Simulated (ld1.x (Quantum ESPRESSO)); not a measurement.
# Nickel: generating and testing a PAW potential, part 2 of 2

Task: generate the file, and judge it by its errors in other configurations, its logarithmic derivatives, its ghosts and its cutoff.

ld1.x (Quantum ESPRESSO) 7.5; PBEsol, scalar-relativistic. Step numbers count through all parts.

## 3. Testing the new file in other configurations

File Ni.test.in:

```
 &input
   title='Ni', zed=28., rel=1, dft='PBESOL', iswitch=2,
   config='[Ar] 3d8 4s0 4p0'
 /
 &test
   file_pseudo='Ni.UPF', nconf=8,
   configts(1)='3s2 3p6 3d8 4s0 4p0',
   configts(2)='3s2 3p6 3d8 4s2 4p0',
   configts(3)='3s2 3p6 3d8 4s1 4p0',
   configts(4)='3s2 3p6 3d7 4s0 4p0',
   configts(5)='3s2 3p6 3d9 4s0 4p0',
   configts(6)='3s2 3p6 3d8 4s0 4p2',
   configts(7)='3s2 3p6 3d7 4s2 4p0',
   configts(8)='3s2 3p6 3d8.5 4s1.5 4p0'
 /
```

On the command line:

```console
$ ld1.x < Ni.test.in > Ni.test.out
```

Ni.test.out, the pseudopotential blocks, each with the warnings that came before it:

```text
     ---------------------- Testing the pseudopotential ----------------------

     Ni
     scalar relativistic calculation

     atomic number is 28.00   valence charge is 18.00
     dft =SLA  PW   PSX  PSC   lsd =0 sic =0 latt =0  beta=0.20 tr2=1.0E-14
     mesh =1195 r(mesh) =  98.77016 xmin = -7.00 dx = 0.01250

     n l     nl             e AE (Ry)        e PS (Ry)    De AE-PS (Ry)
     1 0     3S   1( 2.00)       -9.58546       -9.58545       -0.00001
     2 1     3P   1( 6.00)       -6.68239       -6.68239        0.00000
     3 2     3D   1( 8.00)       -2.08291       -2.08291        0.00000
     2 0     4S   1( 0.00)       -1.57641       -1.57640       -0.00001
     3 1     4P   1( 0.00)       -1.08772       -1.08771       -0.00001

     eps = 1.2E-15  iter =  4

     Etot =   -3036.518386 Ry,   -1518.259193 Ha,  -41313.937317 eV
     Etotps =  -424.061741 Ry,    -212.030871 Ha,   -5769.653918 eV

     Ekin =     378.396275 Ry,     189.198137 Ha,    5148.343592 eV
     Encl =    -951.451374 Ry,    -475.725687 Ha,  -12945.155411 eV
     Ehrt =     271.992308 Ry,     135.996154 Ha,    3700.643879 eV
     Ecxc =    -122.998951 Ry,     -61.499475 Ha,   -1673.485978 eV
     (Ecc =      -1.881940 Ry,      -0.940970 Ha,     -25.605095 eV)

     ---------------------- End of pseudopotential test ----------------------

     ---------------------- Testing the pseudopotential ----------------------

     Ni
     scalar relativistic calculation

     atomic number is 28.00   valence charge is 18.00
     dft =SLA  PW   PSX  PSC   lsd =0 sic =0 latt =0  beta=0.20 tr2=1.0E-14
     mesh =1195 r(mesh) =  98.77016 xmin = -7.00 dx = 0.01250

     n l     nl             e AE (Ry)        e PS (Ry)    De AE-PS (Ry)
     1 0     3S   1( 2.00)       -8.14198       -8.14297        0.00100
     2 1     3P   1( 6.00)       -5.23711       -5.23798        0.00087
     3 2     3D   1( 8.00)       -0.65417       -0.65472        0.00055
     2 0     4S   1( 2.00)       -0.41616       -0.41598       -0.00017
     3 1     4P   1( 0.00)       -0.08762       -0.08761       -0.00001

     eps = 7.1E-15  iter = 16

     Etot =   -3038.473244 Ry,   -1519.236622 Ha,  -41340.534517 eV
     Etotps =  -426.016515 Ry,    -213.008257 Ha,   -5796.249966 eV
     dEtot_ae =      -1.954858 Ry
     dEtot_ps =      -1.954773 Ry,   Delta E=      -0.000085 Ry

     Ekin =     380.297016 Ry,     190.148508 Ha,    5174.204501 eV
     Encl =    -978.861539 Ry,    -489.430770 Ha,  -13318.089711 eV
     Ehrt =     296.349149 Ry,     148.174575 Ha,    4032.035580 eV
     Ecxc =    -123.801141 Ry,     -61.900571 Ha,   -1684.400336 eV
     (Ecc =      -1.881940 Ry,      -0.940970 Ha,     -25.605095 eV)

     ---------------------- End of pseudopotential test ----------------------

     ---------------------- Testing the pseudopotential ----------------------

     Ni
     scalar relativistic calculation

     atomic number is 28.00   valence charge is 18.00
     dft =SLA  PW   PSX  PSC   lsd =0 sic =0 latt =0  beta=0.20 tr2=1.0E-14
     mesh =1195 r(mesh) =  98.77016 xmin = -7.00 dx = 0.01250

     n l     nl             e AE (Ry)        e PS (Ry)    De AE-PS (Ry)
     1 0     3S   1( 2.00)       -8.81180       -8.81244        0.00064
     2 1     3P   1( 6.00)       -5.90798       -5.90853        0.00055
     3 2     3D   1( 8.00)       -1.31961       -1.32001        0.00040
     2 0     4S   1( 1.00)       -0.96845       -0.96829       -0.00016
     3 1     4P   1( 0.00)       -0.55314       -0.55307       -0.00007

     eps = 3.2E-15  iter = 18

     Etot =   -3037.787020 Ry,   -1518.893510 Ha,  -41331.197968 eV
     Etotps =  -425.330403 Ry,    -212.665202 Ha,   -5786.914943 eV
     dEtot_ae =      -1.268634 Ry
     dEtot_ps =      -1.268662 Ry,   Delta E=       0.000028 Ry

     Ekin =     379.643898 Ry,     189.821949 Ha,    5165.318367 eV
     Encl =    -966.282556 Ry,    -483.141278 Ha,  -13146.943925 eV
     Ehrt =     284.714346 Ry,     142.357173 Ha,    3873.736021 eV
     Ecxc =    -123.406091 Ry,     -61.703046 Ha,   -1679.025406 eV
     (Ecc =      -1.881940 Ry,      -0.940970 Ha,     -25.605095 eV)

     ---------------------- End of pseudopotential test ----------------------

     BEWARE! Errors in PS-KS equations
     Warning: n=1, l=0 expected 0 nodes, found 1
     Warning: n=2, l=0 expected 1 nodes, found 3
     Warning: n=2, l=1 expected 0 nodes, found 1
     ---------------------- Testing the pseudopotential ----------------------

     Ni
     scalar relativistic calculation

     atomic number is 28.00   valence charge is 18.00
     dft =SLA  PW   PSX  PSC   lsd =0 sic =0 latt =0  beta=0.20 tr2=1.0E-14
     mesh =1195 r(mesh) =  98.77016 xmin = -7.00 dx = 0.01250

     n l     nl             e AE (Ry)        e PS (Ry)    De AE-PS (Ry)
     1 0     3S   1( 2.00)      -11.04312      -14.29823        3.25511  !
     2 1     3P   1( 6.00)       -8.12347      -10.87063        2.74715  !
     3 2     3D   1( 7.00)       -3.45662       -3.45662        0.00000
     2 0     4S   1( 0.00)       -2.43992       -2.43992        0.00000
     3 1     4P   1( 0.00)       -1.84973       -1.84973        0.00000

     eps = 5.5E-22  iter =  6

     Etot =   -3033.766837 Ry,   -1516.883419 Ha,  -41276.500594 eV
     Etotps =  -203.040231 Ry,    -101.520116 Ha,   -2762.503076 eV
     dEtot_ae =       2.751548 Ry
     dEtot_ps =     221.021510 Ry,   Delta E=    -218.269962 Ry

     Ekin =    -118.016518 Ry,     -59.008259 Ha,   -1605.696529 eV
     Encl =       0.000000 Ry,       0.000000 Ha,       0.000000 eV
     Ehrt =       0.000000 Ry,       0.000000 Ha,       0.000000 eV
     Ecxc =     -85.023713 Ry,     -42.511856 Ha,   -1156.806546 eV
     (Ecc =      -1.881940 Ry,      -0.940970 Ha,     -25.605095 eV)

     ---------------------- End of pseudopotential test ----------------------

     BEWARE! Errors in PS-KS equations
     ---------------------- Testing the pseudopotential ----------------------

     Ni
     scalar relativistic calculation

     atomic number is 28.00   valence charge is 18.00
     dft =SLA  PW   PSX  PSC   lsd =0 sic =0 latt =0  beta=0.20 tr2=1.0E-14
     mesh =1195 r(mesh) =  98.77016 xmin = -7.00 dx = 0.01250

     n l     nl             e AE (Ry)        e PS (Ry)    De AE-PS (Ry)
     1 0     3S   1( 2.00)       -8.37906       -8.11351       -0.26555  !
     2 1     3P   1( 6.00)       -5.48645       -5.23406       -0.25239  !
     3 2     3D   1( 9.00)       -0.95142       -0.95142        0.00000
     2 0     4S   1( 0.00)       -0.83906       -0.83906        0.00000
     3 1     4P   1( 0.00)       -0.46406       -0.46406        0.00000

     eps = 1.2E-19  iter =  4

     Etot =   -3038.012846 Ry,   -1519.006423 Ha,  -41334.270486 eV
     Etotps =  -141.217803 Ry,     -70.608902 Ha,   -1921.366093 eV
     dEtot_ae =      -1.494460 Ry
     dEtot_ps =     282.843938 Ry,   Delta E=    -284.338399 Ry

     Ekin =     -56.194090 Ry,     -28.097045 Ha,    -764.559547 eV
     Encl =       0.000000 Ry,       0.000000 Ha,       0.000000 eV
     Ehrt =       0.000000 Ry,       0.000000 Ha,       0.000000 eV
     Ecxc =     -85.023713 Ry,     -42.511856 Ha,   -1156.806546 eV
     (Ecc =      -1.881940 Ry,      -0.940970 Ha,     -25.605095 eV)

     ---------------------- End of pseudopotential test ----------------------

     ---------------------- Testing the pseudopotential ----------------------

     Ni
     scalar relativistic calculation

     atomic number is 28.00   valence charge is 18.00
     dft =SLA  PW   PSX  PSC   lsd =0 sic =0 latt =0  beta=0.20 tr2=1.0E-14
     mesh =1195 r(mesh) =  98.77016 xmin = -7.00 dx = 0.01250

     n l     nl             e AE (Ry)        e PS (Ry)    De AE-PS (Ry)
     1 0     3S   1( 2.00)       -8.41185       -8.41220        0.00035
     2 1     3P   1( 6.00)       -5.50764       -5.50797        0.00033
     3 2     3D   1( 8.00)       -0.91605       -0.91620        0.00016
     2 0     4S   1( 0.00)       -0.57760       -0.57752       -0.00008
     3 1     4P   1( 2.00)       -0.20744       -0.20743       -0.00001

     eps = 4.1E-15  iter = 12

     Etot =   -3037.771887 Ry,   -1518.885944 Ha,  -41330.992073 eV
     Etotps =  -425.315320 Ry,    -212.657660 Ha,   -5786.709730 eV
     dEtot_ae =      -1.253501 Ry
     dEtot_ps =      -1.253579 Ry,   Delta E=       0.000078 Ry

     Ekin =     379.644557 Ry,     189.822279 Ha,    5165.327339 eV
     Encl =    -973.113265 Ry,    -486.556633 Ha,  -13239.880462 eV
     Ehrt =     291.744562 Ry,     145.872281 Ha,    3969.386987 eV
     Ecxc =    -123.591175 Ry,     -61.795587 Ha,   -1681.543593 eV
     (Ecc =      -1.881940 Ry,      -0.940970 Ha,     -25.605095 eV)

     ---------------------- End of pseudopotential test ----------------------

     ---------------------- Testing the pseudopotential ----------------------

     Ni
     scalar relativistic calculation

     atomic number is 28.00   valence charge is 18.00
     dft =SLA  PW   PSX  PSC   lsd =0 sic =0 latt =0  beta=0.20 tr2=1.0E-14
     mesh =1195 r(mesh) =  98.77016 xmin = -7.00 dx = 0.01250

     n l     nl             e AE (Ry)        e PS (Ry)    De AE-PS (Ry)
     1 0     3S   1( 2.00)       -9.32653       -9.32474       -0.00179
     2 1     3P   1( 6.00)       -6.40837       -6.40736       -0.00101
     3 2     3D   1( 7.00)       -1.76634       -1.76337       -0.00297
     2 0     4S   1( 2.00)       -1.10409       -1.10348       -0.00061
     3 1     4P   1( 0.00)       -0.64347       -0.64368        0.00022

     eps = 1.1E-15  iter = 20

     Etot =   -3037.286252 Ry,   -1518.643126 Ha,  -41324.384667 eV
     Etotps =  -424.830244 Ry,    -212.415122 Ha,   -5780.109933 eV
     dEtot_ae =      -0.767866 Ry
     dEtot_ps =      -0.768503 Ry,   Delta E=       0.000637 Ry

     Ekin =     379.274015 Ry,     189.637008 Ha,    5160.285862 eV
     Encl =    -958.320685 Ry,    -479.160343 Ha,  -13038.617159 eV
     Ehrt =     276.958494 Ry,     138.479247 Ha,    3768.212283 eV
     Ecxc =    -122.742069 Ry,     -61.371034 Ha,   -1669.990919 eV
     (Ecc =      -1.881940 Ry,      -0.940970 Ha,     -25.605095 eV)

     ---------------------- End of pseudopotential test ----------------------

     ---------------------- Testing the pseudopotential ----------------------

     Ni
     scalar relativistic calculation

     atomic number is 28.00   valence charge is 18.00
     dft =SLA  PW   PSX  PSC   lsd =0 sic =0 latt =0  beta=0.20 tr2=1.0E-14
     mesh =1195 r(mesh) =  98.77016 xmin = -7.00 dx = 0.01250

     n l     nl             e AE (Ry)        e PS (Ry)    De AE-PS (Ry)
     1 0     3S   1( 2.00)       -7.94228       -7.94328        0.00100
     2 1     3P   1( 6.00)       -5.04274       -5.04354        0.00080
     3 2     3D   1( 8.50)       -0.48586       -0.48690        0.00104
     2 0     4S   1( 1.50)       -0.37127       -0.37110       -0.00016
     3 1     4P   1( 0.00)       -0.06830       -0.06826       -0.00004

     eps = 8.9E-15  iter = 17

     Etot =   -3038.560536 Ry,   -1519.280268 Ha,  -41341.722182 eV
     Etotps =  -426.104299 Ry,    -213.052150 Ha,   -5797.444337 eV
     dEtot_ae =      -2.042150 Ry
     dEtot_ps =      -2.042558 Ry,   Delta E=       0.000408 Ry

     Ekin =     380.285615 Ry,     190.142808 Ha,    5174.049383 eV
     Encl =    -981.804593 Ry,    -490.902297 Ha,  -13358.132000 eV
     Ehrt =     299.459458 Ry,     149.729729 Ha,    4074.353494 eV
     Ecxc =    -124.044780 Ry,     -62.022390 Ha,   -1687.715213 eV
     (Ecc =      -1.881940 Ry,      -0.940970 Ha,     -25.605095 eV)

     ---------------------- End of pseudopotential test ----------------------
```

2 tests gave no usable energy difference (3s2 3p6 3d7 4s0 4p0; 3s2 3p6 3d9 4s0 4p0).

Excitation and ionisation energies from 3s2 3p6 3d8 4s0 4p0, with the error of the potential.

```tsv
valence configuration	charge	ΔE all-electron (eV)	error AE − PS (meV)
3s2 3p6 3d8 4s2 4p0	0	-26.597	-1.2
3s2 3p6 3d8 4s1 4p0	+1	-17.261	+0.4
3s2 3p6 3d8 4s0 4p2	0	-17.055	+1.1
3s2 3p6 3d7 4s2 4p0	+1	-10.447	+8.7
3s2 3p6 3d8.5 4s1.5 4p0	0	-27.785	+5.6
```

## 4. Does it scatter like the atom?

Taken from the files of the generation run. The phase is arctan(r·u′/u) with u = r·R, unwrapped, with energies in Ry. A pole is an energy at which the radial function vanishes at the test radius. The pseudo phase is shifted by a multiple of π to meet the all-electron one at the reference energy. Levels narrower than the energy grid can be missing from the poles. Left out: s, where the overlap operator is not positive , so their phases aren't trusted. The last column is the largest difference on the grid between −1 and +1 Ry.

| channel | radius (bohr) | reference (Ry) | poles AE | poles PS | window around the reference with phases within 0.05 rad (Ry) | largest difference near zero (rad) |
| --- | --- | --- | --- | --- | --- | --- |
| p | 1.89 | -1.09 | -6.57 | -6.57, 4.96 | the whole range | 0.003 |
| d | 1.89 | -2.08 | -1.70 | -1.70 | below 1.4 | 0.014 |

Phases (rad) along the scan:

```
E (Ry)    d AE    d PS    p AE    p PS
-12.00   1.411   1.409   1.398   1.398
-11.52   1.407   1.405   1.394   1.393
-11.04   1.403   1.401   1.388   1.388
-10.56   1.399   1.397   1.382   1.382
-10.08   1.394   1.392   1.375   1.375
 -9.60   1.389   1.387   1.367   1.367
 -9.12   1.384   1.381   1.358   1.358
 -8.64   1.378   1.375   1.346   1.346
 -8.16   1.371   1.369   1.330   1.330
 -7.68   1.364   1.361   1.302   1.302
 -7.20   1.355   1.353   1.230   1.230
 -6.72   1.346   1.343  -1.112  -1.112
 -6.24   1.335   1.332  -1.720  -1.720
 -5.76   1.322   1.319  -1.776  -1.776
 -5.28   1.306   1.303  -1.807  -1.807
 -4.80   1.286   1.284  -1.832  -1.833
 -4.32   1.260   1.257  -1.859  -1.859
 -3.84   1.222   1.220  -1.888  -1.888
 -3.36   1.160   1.157  -1.923  -1.923
 -2.88   1.021   1.018  -1.966  -1.967
 -2.40   0.344   0.341  -2.025  -2.025
 -1.92  -1.390  -1.390  -2.107  -2.107
 -1.44  -1.679  -1.680  -2.229  -2.229
 -0.96  -1.790  -1.790  -2.428  -2.428
 -0.48  -1.871  -1.871  -2.768  -2.768
  0.00  -1.952  -1.953  -3.280  -3.281
  0.48  -2.054  -2.057  -3.783  -3.786
  0.96  -2.202  -2.216  -4.112  -4.114
  1.44  -2.447  -2.499  -4.305  -4.307
  1.92  -2.878  -3.030  -4.425  -4.428
  2.40  -3.472  -3.703  -4.505  -4.508
  2.88  -3.943  -4.137  -4.563  -4.567
  3.36  -4.213  -4.363  -4.607  -4.612
  3.84  -4.369  -4.494  -4.643  -4.647
  4.32  -4.468  -4.579  -4.672  -4.678
  4.80  -4.536  -4.640  -4.697  -4.704
```

## 5. Plane-wave convergence, by spherical Bessel functions

This step uses the generator's waves and projectors in a separate script. Basis: spherical Bessel functions vanishing at 20 bohr, q² up to the cutoff; potential fixed at the reference.

No cutoffs are read. The overlap operator is not positive in s (lowest eigenvalue -0.012), so the test is not defined there. The ghost test is not conclusive.

## 6. Results

This closing draws on all 2 parts.

| quantity | value |
| --- | --- |
| cutoffs | not determined |
| bound ghosts | not determined |
| largest test error (AE − PS) | +8.7 meV, for 3s2 3p6 3d7 4s2 4p0 (2 tests unsolved) |
| largest phase difference near zero energy, channels read | 0.014 rad |
| lowest eigenvalue of the overlap (Bessel basis) | -0.012 (s) |

What this shows: The overlap operator is not positive definite in s, so a plane-wave run would break down once the basis is large enough. The worst unpolarised test, 3s2 3p6 3d7 4s2 4p0, is off by 8.7 meV on 10.4 eV; by total energies transferability rates as good where solved. Of the tests 2 gave no usable energy difference, which is a warning in itself. No cutoffs are read. Ghosts could not be judged. Near zero energy the phases of the channels with partial waves that could be evaluated agree within 0.014 rad.

The calculation behind this needed 2.2 s of wall time on one thread of Arm Neoverse V1. The machine was shared with other jobs.
